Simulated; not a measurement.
**NaAgP2N2: a short molecular-dynamics run**

A trajectory of NaAgP2N2, a randomly packed cell with 12 atoms that was not relaxed first: 60 steps of 0.5 fs at constant energy, with velocities drawn for 100 K.

All numbers below are computed with an electronic-structure code (DFT PBE, plane waves, PAW, scalar-relativistic, no spin polarisation).

## (1) The starting structure

The cell holds 12 atoms (Ag2N4Na2P4): a = 7.269 Å, b = 7.096 Å, c = 6.129 Å, α = 101.70°, β = 85.71°, γ = 73.72°.

Structure file:

```cif
data_structure
_symmetry_space_group_name_H-M 'P 1'
_symmetry_Int_Tables_number 1
_cell_length_a 7.2694
_cell_length_b 7.0963
_cell_length_c 6.1286
_cell_angle_alpha 101.704
_cell_angle_beta 85.710
_cell_angle_gamma 73.717
_cell_volume 294.23
loop_
_atom_site_label
_atom_site_type_symbol
_atom_site_fract_x
_atom_site_fract_y
_atom_site_fract_z
_atom_site_occupancy
Na1 Na 0.62253 0.10454 0.57956 1
Na2 Na 0.27506 0.16902 0.18016 1
P1 P 0.76034 0.48398 0.79885 1
P2 P 0.66503 0.68117 0.24716 1
P3 P 0.13013 0.20412 0.70176 1
P4 P 0.70906 0.22027 0.08785 1
Ag1 Ag 0.30518 0.55314 0.91162 1
Ag2 Ag 0.25157 0.74856 0.46186 1
N1 N 0.87097 0.39037 0.38319 1
N2 N 0.74655 0.84987 0.93398 1
N3 N 0.00993 0.95267 0.86560 1
N4 N 0.96466 0.93715 0.22872 1
```

## (2) Molecular dynamics

File input.yaml:

```yaml
crystal:
  lattice:
    - [7.159844, 1.248597, -0.149956]
    - [0.781478, 6.98757, -0.959827]
    - [0.68063, -0.504998, 6.06974]
  atoms:
    - { symbol: Na, position: [0.622531, 0.104545, 0.579556] }
    - { symbol: Na, position: [0.27506, 0.169016, 0.180163] }
    - { symbol: P, position: [0.760339, 0.483976, 0.798853] }
    - { symbol: P, position: [0.665027, 0.681174, 0.247164] }
    - { symbol: P, position: [0.13013, 0.204121, 0.701761] }
    - { symbol: P, position: [0.709063, 0.220269, 0.087852] }
    - { symbol: Ag, position: [0.305182, 0.553138, 0.911621] }
    - { symbol: Ag, position: [0.251566, 0.748564, 0.461855] }
    - { symbol: "N", position: [0.87097, 0.390365, 0.383187] }
    - { symbol: "N", position: [0.746552, 0.849867, 0.933977] }
    - { symbol: "N", position: [0.009934, 0.952666, 0.865605] }
    - { symbol: "N", position: [0.964655, 0.937147, 0.228715] }
kpoints:
  mp_grid: { grid: [2, 2, 3] }
magnetization:
  spin_polarized: false
scf:
  occupations: { method: gaussian, width: 0.1 }
hamiltonian:
  pseudopotentials: { kind: paw }
  xc: pbe
basis:
  ecutwfc: 420
md:
  timestep: 0.5
  n_steps: 60
  ensemble: nve
  temperature: 100.0
  initial_velocities: maxwell_boltzmann
  seed: 750740
```

The run is started by

```bash
$ dft run input.yaml --threads 2 --pin off --max-ram 2560MiB --backend cpu --events-out ev --progress --plain --runs-dir out
```

Q: Predict the outcome of this session. Wanted: temperature, first and last step; temperature, second half; potential energy, second half; largest change of the total energy; mean square displacement, second half.

**Answer**, as computed:

```
                             quantity                                    value
                               length                       60 steps of 0.5 fs
     temperature, first and last step                           100 and 4407 K
             temperature, second half         mean 3989 K, from 1640 to 5662 K
        potential energy, second half             -461 meV/atom from the start
   largest change of the total energy                            1.13 meV/atom
mean square displacement, second half  N 0.212, P 0.029, Na 0.017, Ag 0.000 Å²
```

What this shows: The temperature starts at 100 K and averages 3989 K in the second half, where it ranges from 1640 to 5662 K; the start was no minimum (force components up to 2.8 eV/Å), and the potential energy that it sheds (461 meV/atom) turns into motion. The total energy strays from its start by at most 1.13 meV/atom, 0.4 % of the mean kinetic energy, so a step of 0.5 fs is short enough over this time. Bonds change: the first event comes at 21.5 fs (N11–N12 forms). Over the second half N atoms stand 0.5 Å (root mean square) from where they began, and the farthest move is 0.9 Å. 30 fs on 12 atoms is far too short and small for converged averages. The k-mesh is coarse.

The run behind this (12 atoms in its input) needed 3.4 min of wall time on 2 threads (processor not recorded). The program was a development build.
